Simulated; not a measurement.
# ThB (rocksalt): from the first guess to the electronic structure, part 2 of 2

Task: find the zero-pressure cell of ThB (rocksalt) and describe its electrons. The cell was built by placing the elements on the sites of a structure type; the runs don't test whether it is the stable form.

DFT PBE, scalar-relativistic, plane waves, PAW. The steps go on from the part before.

**10. A single point with the electronic structure**

The input, input.yaml:

```yaml
crystal:
  lattice:
    - [0.0, 2.7497585779, 2.7497585779]
    - [2.7497585779, 0.0, 2.7497585779]
    - [2.7497585779, 2.7497585779, 0.0]
  atoms:
    - { symbol: Th, position: [0.5, 0.5, 0.5] }
    - { symbol: B, position: [0.0, 0.0, 0.0] }
basis:
  ecutwfc: 420
  ecutrho_ratio: 4
kpoints:
  mp_grid: { grid: [10, 10, 10] }
  band_path:
    path:
      - [[0.0, 0.0, 0.0], [0.5, 0.0, 0.5], [0.625, 0.25, 0.625]]
      - [[0.375, 0.375, 0.75], [0.0, 0.0, 0.0], [0.5, 0.5, 0.5], [0.5, 0.25, 0.75], [0.5, 0.0, 0.5]]
    npoints: 14
hamiltonian:
  xc: pbe
scf:
  occupations: { method: gaussian, width: 0.05 }
  n_extra_bands: 12
output:
  forces: true
  stress: true
  eigenvalues: true
  populations: true
  hubbard: { sites: [{ species: Th, l: f }] }
  dos: { projected: true, de: 0.02, nscf_kmesh: { grid: [15, 15, 15] } }
  bader: true
  write_density: true
  write_potential: true
  elf: true
  volumetric_format: npy
```

The run is started by

```
dft run input.yaml --threads 2 --pin off --max-ram 3072MiB --backend cpu --events-out ev --progress --plain --runs-dir out
```

Output:

```text
Warning: RAYON_NUM_THREADS=2 ignored (pool sized by the plan → 2); use --threads N
Th: projections on atomic orbitals take those of the free atom [Xe 4f14 5d10] 5f0 6s2 6p6 6d2 7s2, of charge +0.00 (hamiltonian.pseudopotentials.projection_atoms); the dataset's partial waves leave at most 9.8e-5 of an orbital's norm unspanned inside its sphere
scf.n_extra_bands = 12 over 8 filled bands (N_el = 15.0): the run solves 20 bands
Engine: dft, x86_64-unknown-linux-gnu
Pseudopotentials: kind: paw
Pseudopotential: Th, paw, valence charge 12, recommended cutoff 420 eV (normal), Th.paw
Pseudopotential: B, paw, valence charge 3, recommended cutoff 420 eV (normal), B.paw
Functional definition: PBE
  parameter kappa = 0.804
  parameter beta = 0.06672455060314922
  exchange = pbe_x(kappa = kappa, mu = beta*pi^2/3)
  correlation = pbe_c(beta = beta)
Crystal: 2 atoms, lattice volume = 41.583 Å³
Basis set: ecut = 420 eV, 869 PW (Γ), exchange–correlation on 54×54×54 points (8 copies of the dense FFT grid, shifted against one another)
Bands: 20, of which v1, the nominal top of the filled ones, is band 8 counted from 1 (7 counted from 0)
Symmetry: 48 space group operations
Space group: Fm-3m (ITA 225), of the structure as read, at distance tolerance 3.5e-5 Å
k-points: 47 of 1000
Non-local potential: Th, projectors of the file, l = 0: 3, l = 1: 2, l = 2: 2, l = 3: 3
Non-local potential: B, projectors of the file, l = 0: 2, l = 1: 2, l = 2: 1
PAW form: soft (Blöchl's): semilocal exchange-correlation on the pseudo side does not see the compensation charge
PAW one-centre angular grid: Th, 590 points (default); XC on 64 Gauss nodes
PAW one-centre angular grid: B, 110 points (default); XC on 64 Gauss nodes
Initial density: superposition of atomic densities (neutral atoms: chi_scale 0, normalization atom), corrected by the library's trained network
Initial wavefunctions: pseudopotential atomic-orbital guess
Functional: x = pbe(κ = 0.804, μ = 0.2195149727645171), c = pbe(β = 0.06672455060314922)
SCF iter   1: F=—  HF=-13389.409682 eV  |F-HF|=—  |Δ(HF+E_count)|=         —  Δρ=3.30e-3  dr2=3.89e-3  ethr=1.77e-3  ⟨swp⟩=5.3  Hψ=4218  notcnv=0  defer=49
preconditioner: auto → Kerker (q_TF=auto, 2.302 Å⁻¹)  [metal: Δε(μ)=0.019 eV  Ē_g=13.415 eV  σ=0.050 eV  W_gap=0.22  n_scr=14 (ndim 8)  ℏωp=20.8 eV  f_vac=0.000  D(μ)=3.62/eV (n_scr^D=58)]
SCF iter   2: F=—  HF=-13389.409383 eV  |F-HF|=—  |Δ(HF+E_count)|=   3.00e-4  Δρ=1.72e-3  dr2=1.07e-3  ethr=2.59e-5  ⟨swp⟩=2.1  Hψ=1742  notcnv=0  defer=122
SCF iter   3: F=—  HF=-13389.409132 eV  |F-HF|=—  |Δ(HF+E_count)|=   2.51e-4  Δρ=1.68e-4  dr2=1.01e-5  ethr=7.14e-6  ⟨swp⟩=2.3  Hψ=1435  notcnv=0  defer=122
SCF iter   4: F=—  HF=-13389.409141 eV  |F-HF|=—  |Δ(HF+E_count)|=   9.16e-6  Δρ=3.31e-5  dr2=2.65e-7  ethr=6.71e-8  ⟨swp⟩=2.0  Hψ=1064  notcnv=0  defer=122
iter 5 did not close the SCF: its close was put off for the readings that it lacked (scf_convergence_deferred on its scf_iter line)
SCF iter   5: F=-13389.409141 eV  HF=-13389.409141 eV  |F-HF|=1.14e-9  |Δ(HF+E_count)|=   1.60e-7  Δρ=7.79e-6  dr2=1.94e-8  ethr=1.77e-9  ⟨swp⟩=2.7  Hψ=1011  notcnv=0  defer=122
SCF iter   6: F=-13389.409141 eV  HF=-13389.409141 eV  |F-HF|=4.04e-10  |Δ(HF+E_count)|=   5.81e-9  Δρ=1.92e-6  dr2=1.52e-9  ethr=1.29e-10  ⟨swp⟩=10.5  Hψ=5239  notcnv=0
SCF 1 converged in 6 iterations: F = -13389.409141 eV  dr2 = 1.52e-9
NSCF: frozen V_eff on 86 k-points
NSCF: frozen V_eff on 120 k-points
SCF converged after 6 iterations
Free energy (F): -13389.409141 eV
Harris-Foulkes:  -13389.409141 eV  (|F-HF|=4.04e-10)
Internal energy: -13389.404685 eV  (E = F + TS)
E sigma→0 (E₀):  -13389.406913 eV
Entropy (-TS):   -0.004456 eV (-2.228 meV/atom)
Fermi energy:    12.766445 eV
--- Per-component energies (eV) ---
  E_band       = 0.181642
  E_kinetic    = 268.232594
  E_local      = -344.894795  (includes V_loc(G=0)·N_el)
  E_nonlocal   = 169.634495
  E_hartree    = 84.510994
  E_xc         = -419.896184
  E_vxc        = -214.195433  (∫ρ·V_xc dr)
  E_paw        = -12125.908811  (= ΣΔE_a)
  E_vpaw       = -47.617703  (= ΣTr[D̂ρ^β])
  E_aug_tail   = -0.000003  (compensation charges beyond the density's cutoff)
  E_ewald      = -1021.082974
  E_smearing   = -0.004456  (= −TS)
  E_closure    = -0.000000  (closes the sum)
  Σ components = -13389.409141   (vs F -13389.409141, Δ=0.00e0)
--- Forces (eV/Å), atoms counted from 1 ---
  atom   1  Th     0.00000000     0.00000000     0.00000000
  atom   2  B     -0.00000000     0.00000000     0.00000000
  max |Σ_I F_I| component: 8.84e-30 eV/Å
--- Stress (GPa, compression-positive) ---
        0.001023       0.000000       0.000000
        0.000000       0.001023      -0.000000
       -0.000000       0.000000       0.001023
  P = ⅓ Tr σ = 0.0010 GPa (0.010 kbar)
--- Band table (eV; the first three rows and the last of 47) ---
  k-point 0: bands = ["-25.7811", "-3.1838", "-3.1838", "-3.1838", "5.5534", "13.2427", "13.2427", "13.2427", "14.5576", "14.5576", "14.5576", "14.7581", "16.5994", "16.5994", "16.7182", "16.7182", "16.7182", "19.0969", "19.0969", "19.0969"]
  k-point 1: bands = ["-25.7731", "-3.3425", "-3.1965", "-3.1965", "5.8379", "12.8313", "12.9965", "12.9965", "14.1605", "14.6806", "14.6806", "15.3988", "16.4511", "16.4511", "16.7222", "16.9546", "16.9546", "18.9819", "19.5461", "19.5461"]
  k-point 2: bands = ["-25.7521", "-3.7250", "-3.2296", "-3.2296", "6.5720", "11.9436", "12.4743", "12.4743", "14.0710", "14.9624", "14.9624", "16.0034", "16.3818", "16.3818", "16.7329", "17.2862", "17.2862", "19.0039", "20.7108", "20.7108"]
  k-point 46: bands = ["-25.6682", "-4.1506", "-3.9271", "-3.7031", "7.3232", "11.6611", "12.5048", "13.1453", "14.4720", "15.1790", "15.9497", "16.0362", "16.2938", "16.4230", "16.7883", "18.6067", "19.1186", "20.2282", "20.5016", "22.2057"]
--- Löwdin populations: 2 sites ---
  site symbol       q [e]
     0     Th     11.5408
     1      B      3.4394
  spilling = 0.001317 (of n_electrons = 15.000000)
--- Bader charges: 2 sites ---
  site symbol  charge [e]  shift [e]
     0     Th      1.5041     0.0000
     1      B     -1.5041     0.0000
  estimated error of the sums over rays = 3.2e-4 e
--- Occupation matrices: 1 shell (Löwdin-built; ε = 2.00e-2, provisional) ---
  Th0 f_5F: site group Oh (m-3m)
  Th0 f_5F -      Tr n = 0.2041  λ = 0.018 0.019 0.019 0.019 0.043 0.043 0.043  [4× z(x2-y2) 0.25 (T2u 0.75) T2u(0.75) | 3× z3 0.33 (T1u 1.00) T1u(1.00)]
  Tr n, λ and their labels are of the run-group-symmetrised matrices; stabiliser: 96 of 96 elements of G0×{1,Θ} (closed), max defect 1.8e-16 at τ = 4.2e-3
```

Wall time 6.7 s (2 threads of Intel Xeon Platinum 8375C at 2.90GHz (Ice Lake), shared host); peak memory 0.41 GiB.

Result: volume 20.791 Å³/atom, pressure 0.00 GPa, metallic.

Band energies at the corners of the path (eV from the Fermi level), the three nearest on each side:

```
point             filled           empty
    Γ              -7.21  0.48 0.48 0.48
    X        -6.28 -0.95  0.88 0.88 1.19
    U  -5.51 -1.14 -0.04  0.55 1.02 2.80
    K  -5.51 -1.14 -0.04  0.55 1.02 2.80
    L  -3.42 -1.26 -1.26  2.29 2.73 2.73
    W        -5.32 -1.32  0.05 0.05 2.07
```

Where fewer filled levels are listed, no further ones lie within 9 eV under the Fermi level in the band file.

Bands that cross the Fermi level on the path (counted from 0), with the number of crossings: 5: 3, 6: 8, 7: 4.

Counts of states by energy window, in eV from the Fermi level:

```
from  to  total  Th 5f  Th 6d  B 2p  B 2s
  -7  -6   0.14   0.00   0.02  0.00  0.05
  -6  -5   1.04   0.02   0.35  0.02  0.44
  -5  -4   0.78   0.03   0.21  0.02  0.39
  -4  -3   0.06   0.00   0.01  0.01  0.02
  -3  -2   0.64   0.03   0.23  0.24  0.03
  -2  -1   1.09   0.08   0.38  0.46  0.03
  -1   0   3.12   0.22   1.46  1.23  0.05
   0   1   1.38   0.26   0.36  0.64  0.01
   1   2   1.48   0.76   0.39  0.27  0.01
   2   3   3.50   2.80   0.56  0.05  0.00
   3   4   7.04   6.54   0.39  0.06  0.01
   4   5   2.30   1.80   0.41  0.07  0.00
   5   6   2.26   0.73   1.11  0.32  0.04
```

Axes a, b and c in the maps are those of this run's conventional cell (a, b, c = 5.500, 5.500, 5.500 Å).

Density in a lattice plane of the grid's cell (edges 5.50 and 5.50 Å, at 0.000 of the third edge), which holds Th and B.

Ten even steps from ' ' (0.11 e/Å³) to '@' (1.50 e/Å³):
```
::----::......::**@@@@**==++@@@@**::......::----
----::::..    ..==##@@@@@@@@@@##==..    ..::::--
::::....        ::==**%%%%%%**==::        ....::
......            ..::--==--::..            ....
......              ..........              ....
==--::..            ..........            ..::--
%%%%**==::        ....::::::....        ::==**%%
@@@@@@##==..    ..::::------::::..    ..==##@@@@
==**@@@@**::......::----::----::......::**@@@@++
::--##@@##--....::----::..::----::....--##@@##--
==++@@@@**::......::----::----::......::**@@@@**
@@@@@@##==..    ..::::------::::..    ..==##@@@@
%%%%**==::        ....::::::....        ::==**%%
==--::..            ..........            ..::--
......              ..........              ....
......            ..::--==--::..            ....
::::....        ::==**%%%%%%**==::        ....::
----::::..    ..==##@@@@@@@@@@##==..    ..::::--
::----::......::**@@@@++==**@@@@**::......::----
..::----::....--##@@##--::--##@@##--....::----::
```
Columns run along the first of these edges and rows up along the second, over one cell in 24 and 20 even steps from the bottom left corner. Atoms in the plane (fractional): Th at (0.00, 0.50), Th at (0.50, 0.00), B at (0.00, 0.00), B at (0.50, 0.50).

ELF in the same plane.

Ten even steps from ' ' (0.02) to '@' (0.79):
```
..::**@@%%++--++@@@@**..  ..**@@@@++--++%%@@**::
**##@@@@%%++::==##@@@@%%**%%@@@@##==::++%%@@@@##
@@@@@@%%##==::::==##@@@@@@@@@@##==::::==##%%@@@@
******++==--....::--++**##**++--::....--==++****
----::::..........::::------::::..........::::--
##**++--::....--==++**********++==--....::--++**
@@@@@@##==::::==##%%@@@@@@@@@@%%##==::::==##@@@@
**%%@@@@##==::++%%@@@@##**##@@@@%%++::==##@@@@%%
  ..**@@@@++--++%%@@**::..::**@@%%++--++@@@@**..
    --@@@@**--++%%%%==      ==%%%%++--**@@@@--  
  ..**@@@@++--++%%@@**::..::**@@%%++--++@@@@**..
**%%@@@@##==::++%%@@@@##**##@@@@%%++::==##@@@@%%
@@@@@@##==::::==##%%@@@@@@@@@@%%##==::::==##@@@@
##**++--::....--==++**********++==--....::--++**
----::::..........::::------::::..........::::--
******++==--....::--++**##**++--::....--==++****
@@@@@@%%##==::::==##@@@@@@@@@@##==::::==##%%@@@@
**##@@@@%%++::==##@@@@%%**%%@@@@##==::++%%@@@@##
..::**@@%%++--++@@@@**..  ..**@@@@++--++%%@@**::
    ==%%%%++--**@@@@--      --@@@@**--++%%%%==  
```
Columns run along the first of these edges and rows up along the second, over one cell in 24 and 20 even steps from the bottom left corner. Atoms in the plane (fractional): Th at (0.00, 0.50), Th at (0.50, 0.00), B at (0.00, 0.00), B at (0.50, 0.50).

Both are smooth fields of the valence electrons: close to the nuclei they are not physical.

Maxima of ELF outside the ion cores: 0.78 in the shell around B, 0.9 Å from B; 0.78 beside B, off the lines to its neighbours, 0.9 Å from B.

**11. What came out**

This closing draws on all 2 parts. Changes of volume or cell count from the first structure of part 1.

```
                     quantity                                                                      value
                  space group                                                            Fm-3m (No. 225)
            conventional cell  a = 5.500 Å, b = 5.500 Å, c = 5.500 Å, α = 90.00°, β = 90.00°, γ = 90.00°
                       volume                                                             20.791 Å³/atom
                     pressure                                                                   0.00 GPa
                          gap                                                               none (metal)
    states at the Fermi level                                                        2.3 per eV per cell
                Bader charges                                                        Th +1.50; B -1.50 e
highest ELF outside the cores                                                   0.78, about 0.9 Å from B
```

**Reading.** From the first run shown, the volume went from 23.52 to 20.79 Å³/atom (-11.6 %) in 7 runs, where the pressure is zero within 0.01 GPa. There is no gap at this level of theory; the largest share of the states at the Fermi level is B 2p (43 % of the projected weight, then Th 6d with 38 %). The Bader partition leaves Th most positive, at +1.50 e. Spin–orbit coupling is left out, though the cell holds Th; in elements this heavy it can shift levels and gaps by tenths of an eV.
